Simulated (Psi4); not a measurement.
**singlet [SbCl2]− at 4 levels**

We compute a comparison of 4 runs (BLYP/def2-SVPD, M06-L/def2-SVPD, TPSS/def2-SVPD, revPBE/def2-SVPD) of singlet [SbCl2]−. 

The results are computed with Psi4 1.11.

### 1 The structure to begin with

The species is [SbCl2]− (3 atoms), meant as a singlet with charge -1. SMILES of the parent species: `[Cl][Sb][Cl]`. The coordinates come from a PBE0-D4/def2-TZVP relaxation. That shape belongs to the parent species and isn't relaxed for this state.

Bond lengths: Cl1–Sb2 2.337 Å, Sb2–Cl3 2.337 Å. Angles: Cl1–Sb2–Cl3 98.6°.

### 2 The energy at BLYP/def2-SVPD (core potential) (run 1)

job.py

```python
import psi4

psi4.set_memory(1600000000)
psi4.set_num_threads(1)
psi4.set_output_file('run.log', False)

m = psi4.geometry("""
-1 1
Cl
Sb 1 2.336651
Cl 2 2.336696 1 98.57713
symmetry c1
""")

options = {'basis': 'def2-SVPD', 'puream': True, 'e_convergence': 1e-09, 'd_convergence': 1e-08, 'scf_type': 'pk', 'dft_radial_points': 99, 'dft_spherical_points': 590}
psi4.set_options(options)

e_tot, wfn = psi4.energy("blyp", return_wfn=True)
psi4.oeprop(wfn, "QUADRUPOLE", "MAYER_INDICES", "WIBERG_LOWDIN_INDICES", title="BLYP")
print('E =', round(e_tot, 9))
```

Run with:

```
python job.py
```

run.log:

```text
[...]
    !!!  WARNING: ECP capability is in beta. Please check occupations closely.  !!!
[...]
  Running in c1 symmetry.
[...]
  Nuclear repulsion =  220.268168412863190
[...]
  Multiplicity = 1
[...]
  Nalpha       = 29
  Nbeta        = 29
[...]
    Number of basis functions: 86
[...]
   @RKS iter   1: -1159.70130546716791   -4.45742e-01   1.17961e-02 DIIS/ADIIS
[...]
   @RKS iter  13: -1160.43306007390015   -3.63798e-12   2.54261e-09 DIIS
[...]
    Orbital Energies [Eh]
    ---------------------
    Doubly Occupied:
       1A   -100.521016     2A   -100.521012     3A     -8.985625
       4A     -8.985616     5A     -6.821710     6A     -6.821701
       7A     -6.815958     8A     -6.815952     9A     -6.814379
      10A     -6.814374    11A     -5.309960    12A     -3.583940
      13A     -3.581335    14A     -3.562366    15A     -1.026734
      16A     -1.023991    17A     -1.007830    18A     -1.005661
      19A     -1.002079    20A     -0.558665    21A     -0.540073
      22A     -0.291828    23A     -0.161277    24A     -0.127498
      25A     -0.113415    26A     -0.096174    27A     -0.092867
      28A     -0.083490    29A      0.055713
[...]
  @RKS Final Energy: -1160.43306007390015
   => Energetics <=
    Nuclear Repulsion Energy =            220.2681684128631900
    One-Electron Energy =               -2141.4247687567694811
    Two-Electron Energy =                 836.7829029663727169
    DFT Exchange-Correlation Energy =     -76.0593626963666622
    Empirical Dispersion Energy =           0.0000000000000000
    VV10 Nonlocal Energy =                  0.0000000000000000
    Total Energy =                      -1160.4330600739001511
[...]
 Multipole Moments:
 ------------------------------------------------------------------------------------
     Multipole            Electronic (a.u.)      Nuclear  (a.u.)        Total (a.u.)
 ------------------------------------------------------------------------------------
 L = 1.  Multiply by 2.5417464519 to convert [e a0] to [Debye]
 Dipole X            :        -29.1631146           28.6239258           -0.5391888
 Dipole Y            :        -25.0936906           24.6298437           -0.4638469
 Dipole Z            :          0.0000000            0.0000000            0.0000000
 Magnitude           :                                                    0.7112514
 L = 2.  Multiply by 1.3450342976 to convert [e a0^2] to [Debye ang]
 Quadrupole XX       :       -289.1835088          241.8143716          -47.3691372
 Quadrupole XY       :        122.2690261         -119.6892565            2.5797697
[...]
```

On the terminal:

```text
E = -1160.433060074
```

Wall time 6 s (1 thread of Intel Xeon 6975P-C (Granite Rapids), shared host); peak memory 0.65 GiB.

### 3 Energy and gradient at M06-L/def2-SVPD (core potential) (run 2)

cl2sb.xyz

```xyz
3
Cl2Sb
Cl     1.049100     1.312300     0.708100
Sb    -0.817500     0.443300    -0.396700
Cl    -0.242500    -1.820400    -0.324700
```

calc.py

```python
import psi4

psi4.set_memory(1600000000)
psi4.set_num_threads(1)
psi4.set_output_file('output.dat', False)

with open('cl2sb.xyz') as f:
    atoms = ''.join(f.readlines()[2:])
molecule = psi4.geometry('-1 1\n' + atoms + 'symmetry c1\nno_reorient\nno_com')

psi4.set_options({
    'basis': 'def2-SVPD',
    'puream': True,
    'e_convergence': 1e-09,
    'd_convergence': 1e-08,
    'scf_type': 'pk',
    'dft_radial_points': 99,
    'dft_spherical_points': 590,
})

e = psi4.gradient('m06-l')
print('gradient / Eh bohr^-1')
print(e.np.round(6))
for k, v in sorted(psi4.core.scalar_variables().items()):
    print(f'{k:45s} {v:18.10f}')
```

Run with:

```
python calc.py
```

output.dat:

```text
[...]
  Running in c1 symmetry.
[...]
  Nuclear repulsion =  220.268165567323024
[...]
  Multiplicity = 1
[...]
  Nalpha       = 29
  Nbeta        = 29
[...]
    Number of basis functions: 86
[...]
   @RKS iter   1: -1160.08220904933455   -6.63759e-01   1.06529e-02 DIIS/ADIIS
[...]
   @RKS iter  13: -1160.65952086001948   -1.06866e-11   7.46860e-09 DIIS
[...]
    Orbital Energies [Eh]
    ---------------------
    Doubly Occupied:
       1A   -100.944274     2A   -100.944268     3A     -9.212434
       4A     -9.212428     5A     -6.922295     6A     -6.922289
       7A     -6.916848     8A     -6.916843     9A     -6.915606
      10A     -6.915601    11A     -5.445231    12A     -3.693317
      13A     -3.690436    14A     -3.670506    15A     -1.075558
      16A     -1.073994    17A     -1.057877    18A     -1.055448
      19A     -1.051139    20A     -0.596670    21A     -0.579310
      22A     -0.300264    23A     -0.176195    24A     -0.139596
      25A     -0.126644    26A     -0.109760    27A     -0.107086
      28A     -0.093042    29A      0.050542
[...]
  @RKS Final Energy: -1160.65952086001948
   => Energetics <=
    Nuclear Repulsion Energy =            220.2681655673230239
    One-Electron Energy =               -2141.9387118247477702
    Two-Electron Energy =                 837.3806240139598458
    DFT Exchange-Correlation Energy =     -76.3695986165545548
    Empirical Dispersion Energy =           0.0000000000000000
    VV10 Nonlocal Energy =                  0.0000000000000000
    Total Energy =                      -1160.6595208600194837
[...]
 Multipole Moments:
 ------------------------------------------------------------------------------------
     Multipole            Electronic (a.u.)      Nuclear  (a.u.)        Total (a.u.)
 ------------------------------------------------------------------------------------
 L = 1.  Multiply by 2.5417464519 to convert [e a0] to [Debye]
 Dipole X            :          9.7998210           -9.6192729            0.1805481
 Dipole Y            :         -3.0028747            2.9445712           -0.0583034
 Dipole Z            :          5.0172903           -4.9251932            0.0920971
 Magnitude           :                                                    0.2108999
[...]
  -Total Gradient:
     Atom            X                  Y                   Z
    ------   -----------------  -----------------  -----------------
       1       -0.037287212977    -0.016123274020    -0.021938473845
       2        0.049794342186    -0.028431828488     0.024001059269
       3       -0.012307631205     0.044440844001    -0.001966463527
[...]
```

The script printed:

```text
gradient / Eh bohr^-1
[[-0.037287 -0.016123 -0.021938]
 [ 0.049794 -0.028432  0.024001]
 [-0.012308  0.044441 -0.001966]]
CURRENT ENERGY                                  -1160.6595208600
CURRENT REFERENCE ENERGY                        -1160.6595208600
DD SOLVATION ENERGY                                 0.0000000000
DFT FUNCTIONAL TOTAL ENERGY                     -1160.6595208600
DFT TOTAL ENERGY                                -1160.6595208600
DFT VV10 ENERGY                                     0.0000000000
DFT XC ENERGY                                     -76.3695986166
GRID ELECTRONS ALPHA                               29.0000004921
GRID ELECTRONS BETA                                29.0000004921
GRID ELECTRONS TOTAL                               58.0000009842
NUCLEAR REPULSION ENERGY                          220.2681655673
ONE-ELECTRON ENERGY                             -2141.9387118247
PCM POLARIZATION ENERGY                             0.0000000000
PE ENERGY                                           0.0000000000
SCF ITERATION ENERGY                            -1160.6595208600
SCF ITERATIONS                                     13.0000000000
SCF TOTAL ENERGY                                -1160.6595208600
TWO-ELECTRON ENERGY                               837.3806240140
XC GRID RADIAL POINTS                              99.0000000000
XC GRID SPHERICAL POINTS                          590.0000000000
XC GRID TOTAL POINTS                           165818.0000000000
```

Run time: 14 s. Hardware: 1 thread of Intel Xeon 6975P-C (Granite Rapids), shared host; peak memory 0.73 GiB.

### 4 A single-point energy at TPSS/def2-SVPD (core potential) (run 3)

input.json

```json
{
  "schema_name": "qcschema_input",
  "schema_version": 1,
  "molecule": {
    "schema_name": "qcschema_molecule",
    "schema_version": 2,
    "symbols": ["Cl", "Sb", "Cl"],
    "geometry": [1.98251168, 2.47988759, 1.33811507, -1.54485111, 0.83771559, -0.74965435, -0.45825859, -3.44005744, -0.61359407],
    "molecular_charge": -1,
    "molecular_multiplicity": 1,
    "fix_symmetry": "c1",
    "fix_com": true,
    "fix_orientation": true
  },
  "driver": "energy",
  "model": {
    "method": "tpss",
    "basis": "def2-SVPD"
  },
  "keywords": {
    "reference": "rks",
    "puream": true,
    "e_convergence": 1e-09,
    "d_convergence": 1e-08,
    "scf_type": "pk",
    "dft_radial_points": 99,
    "dft_spherical_points": 590,
    "scf_properties": ["MAYER_INDICES", "MULLIKEN_CHARGES", "LOWDIN_CHARGES"]
  }
}
```

Run with:

```
psi4 --qcschema input.json -n 1 --memory 1600MB
```

stdout:

```text
[...]
    !!!  WARNING: ECP capability is in beta. Please check occupations closely.  !!!
[...]
  Running in c1 symmetry.
[...]
  Nuclear repulsion =  220.268165577487707
[...]
  Multiplicity = 1
[...]
  Nalpha       = 29
  Nbeta        = 29
[...]
    Number of basis functions: 86
[...]
   @RKS iter   1: -1159.81444440511996   -6.66606e-01   1.11006e-02 ADIIS/DIIS
[...]
   @RKS iter  13: -1160.44167366400393   -2.50111e-12   8.55500e-09 DIIS
[...]
  @RKS Final Energy: -1160.44167366400393
   => Energetics <=
    Nuclear Repulsion Energy =            220.2681655774877072
    One-Electron Energy =               -2141.4078597044799608
    Two-Electron Energy =                 836.7649377135801387
    DFT Exchange-Correlation Energy =     -76.0669172505917857
    Empirical Dispersion Energy =           0.0000000000000000
    VV10 Nonlocal Energy =                  0.0000000000000000
    Total Energy =                      -1160.4416736640039289
[...]
 Multipole Moments:
 ------------------------------------------------------------------------------------
     Multipole            Electronic (a.u.)      Nuclear  (a.u.)        Total (a.u.)
 ------------------------------------------------------------------------------------
 L = 1.  Multiply by 2.5417464519 to convert [e a0] to [Debye]
 Dipole X            :          9.7604429           -9.6192730            0.1411699
 Dipole Y            :         -2.9803850            2.9445711           -0.0358139
 Dipole Z            :          4.9983121           -4.9251930            0.0731190
 Magnitude           :                                                    0.1629662
[...]
  Mulliken Charges: (a.u.)
   Center  Symbol    Alpha    Beta     Spin     Total
       1    CL     8.84631  8.84631  0.00000 -0.69261
       2    SB    11.30739 11.30739  0.00000  0.38523
       3    CL     8.84631  8.84631  0.00000 -0.69262
   Total alpha = 29.00000, Total beta = 29.00000, Total charge = -1.00000
  Lowdin Charges: (a.u.)
   Center  Symbol    Alpha    Beta     Spin     Total
       1    CL     8.77048  8.77048  0.00000 -0.54096
       2    SB    11.45904 11.45904  0.00000  0.08192
       3    CL     8.77048  8.77048  0.00000 -0.54096
[...]
```

The result, in JSON:

```text
{
 "driver": "energy",
 "model": {
  "method": "tpss",
  "basis": "def2-SVPD"
 },
 "success": true,
 "return_result": -1160.441673664004,
 "properties": {
  "calcinfo_nbasis": 86,
  "calcinfo_nmo": 86,
  "calcinfo_nalpha": 29,
  "calcinfo_nbeta": 29,
  "calcinfo_natom": 3,
  "nuclear_repulsion_energy": 220.2681655774877,
  "return_energy": -1160.441673664004,
  "scf_one_electron_energy": -2141.40785970448,
  "scf_two_electron_energy": 836.7649377135801,
  "scf_xc_energy": -76.06691725059179,
  "scf_dipole_moment": [0.14116992888311763, -0.0358139109221316, 0.07311904065652897],
  "scf_total_energy": -1160.441673664004,
  "scf_iterations": 13
 }
}
```

Wall time 14 s (1 thread of Intel Xeon 6975P-C (Granite Rapids), shared host); peak memory 0.73 GiB.

### 5 Energy and forces at revPBE/def2-SVPD (core potential) (run 4)

cl2sb.xyz is that of step 3.

cl2sb.py

```python
import psi4

psi4.set_memory(1600000000)
psi4.set_num_threads(1)
psi4.core.set_output_file('run.log', False)

with open('cl2sb.xyz') as f:
    atoms = ''.join(f.readlines()[2:])
mol = psi4.geometry('-1 1\n' + atoms + 'symmetry c1\nno_reorient\nno_com')

options = {'basis': 'def2-SVPD', 'puream': True, 'e_convergence': 1e-09, 'd_convergence': 1e-08, 'scf_type': 'pk', 'dft_radial_points': 99, 'dft_spherical_points': 590}
psi4.set_options(options)

result, w = psi4.gradient('revpbe', molecule=mol, return_wfn=True)
psi4.oeprop(w, 'LOWDIN_CHARGES', 'MULLIKEN_CHARGES', 'DIPOLE')
print('gradient / Eh bohr^-1')
print(result.np.round(6))
print(f'energy = {w.energy():.10f} Eh')
```

Run with:

```
python cl2sb.py
```

run.log:

```text
[...]
    !!!  WARNING: ECP capability is in beta. Please check occupations closely.  !!!
[...]
  Running in c1 symmetry.
[...]
  Nuclear repulsion =  220.268165567323024
[...]
  Multiplicity = 1
[...]
  Nalpha       = 29
  Nbeta        = 29
[...]
    Number of basis functions: 86
[...]
   @RKS iter   1: -1159.66492588033043   -4.98430e-01   1.16601e-02 ADIIS/DIIS
[...]
   @RKS iter  13: -1160.36694537853305    0.00000e+00   7.54800e-09 DIIS
[...]
  @RKS Final Energy: -1160.36694537853305
   => Energetics <=
    Nuclear Repulsion Energy =            220.2681655673230239
    One-Electron Energy =               -2141.4524958875049379
    Two-Electron Energy =                 836.8114267697947071
    DFT Exchange-Correlation Energy =     -75.9940418281456829
    Empirical Dispersion Energy =           0.0000000000000000
    VV10 Nonlocal Energy =                  0.0000000000000000
    Total Energy =                      -1160.3669453785330461
[...]
  -Total Gradient:
     Atom            X                  Y                   Z
    ------   -----------------  -----------------  -----------------
       1       -0.039020986029    -0.018042552308    -0.023082551318
       2        0.051142431019    -0.029201794545     0.024650841116
       3       -0.012099342833     0.047231710238    -0.001557638223
[...]
 Multipole Moments:
 ------------------------------------------------------------------------------------
     Multipole            Electronic (a.u.)      Nuclear  (a.u.)        Total (a.u.)
 ------------------------------------------------------------------------------------
 L = 1.  Multiply by 2.5417464519 to convert [e a0] to [Debye]
 Dipole X            :          9.7655863           -9.6192729            0.1463134
 Dipole Y            :         -2.9833235            2.9445712           -0.0387523
 Dipole Z            :          5.0007903           -4.9251932            0.0755971
 Magnitude           :                                                    0.1691871
[...]
  Mulliken Charges: (a.u.)
   Center  Symbol    Alpha    Beta     Spin     Total
       1    CL     8.85210  8.85210  0.00000 -0.70421
       2    SB    11.29579 11.29579  0.00000  0.40842
       3    CL     8.85211  8.85211  0.00000 -0.70421
   Total alpha = 29.00000, Total beta = 29.00000, Total charge = -1.00000
  Lowdin Charges: (a.u.)
   Center  Symbol    Alpha    Beta     Spin     Total
       1    CL     8.76962  8.76962  0.00000 -0.53924
       2    SB    11.46076 11.46076  0.00000  0.07848
       3    CL     8.76962  8.76962  0.00000 -0.53924
[...]
```

Standard output:

```text
gradient / Eh bohr^-1
[[-0.039021 -0.018043 -0.023083]
 [ 0.051142 -0.029202  0.024651]
 [-0.012099  0.047232 -0.001558]]
energy = -1160.3669453785 Eh
```

Wall time 9.6 s (1 thread of Intel Xeon 6975P-C (Granite Rapids), shared host); peak memory 0.65 GiB.

### 6 The series

```tsv
run	level	task	energy (Eh)	HOMO energy (eV)	LUMO energy (eV)	HOMO–LUMO gap (eV)	wall time
1	BLYP/def2-SVPD (core potential)	energy	-1160.433060	1.52	2.95	1.43	6 s
2	M06-L/def2-SVPD (core potential)	gradient	-1160.659521	1.38	3.37	2.00	14 s
3	TPSS/def2-SVPD (core potential)	energy	-1160.441674	1.25	2.97	1.72	14 s
4	revPBE/def2-SVPD (core potential)	gradient	-1160.366945	1.38	2.92	1.54	9.6 s
```

### 7 Summary of results

| quantity | value |
| --- | --- |
| run 4: total energy | -1160.36695 Eh |
| run 4: HOMO energy | 1.38 eV |
| run 4: LUMO energy | 2.92 eV |
| run 4: HOMO–LUMO gap (to an unbound level, set by the basis) | 1.54 eV |
| run 4: largest force on an atom | 3.283 eV/Å |

**Reading.** The HOMO–LUMO gap runs from 1.43 eV (BLYP/def2-SVPD) to 2.00 eV (M06-L/def2-SVPD). The empty levels of an anion lie above zero and hang on the basis. Totals of different functionals can't be ranked against each other. In runs 1, 2, 3, 4 the HOMO lies above zero, so the outermost electron may be held by the basis alone. All runs together took 43 s, the longest 14 s.
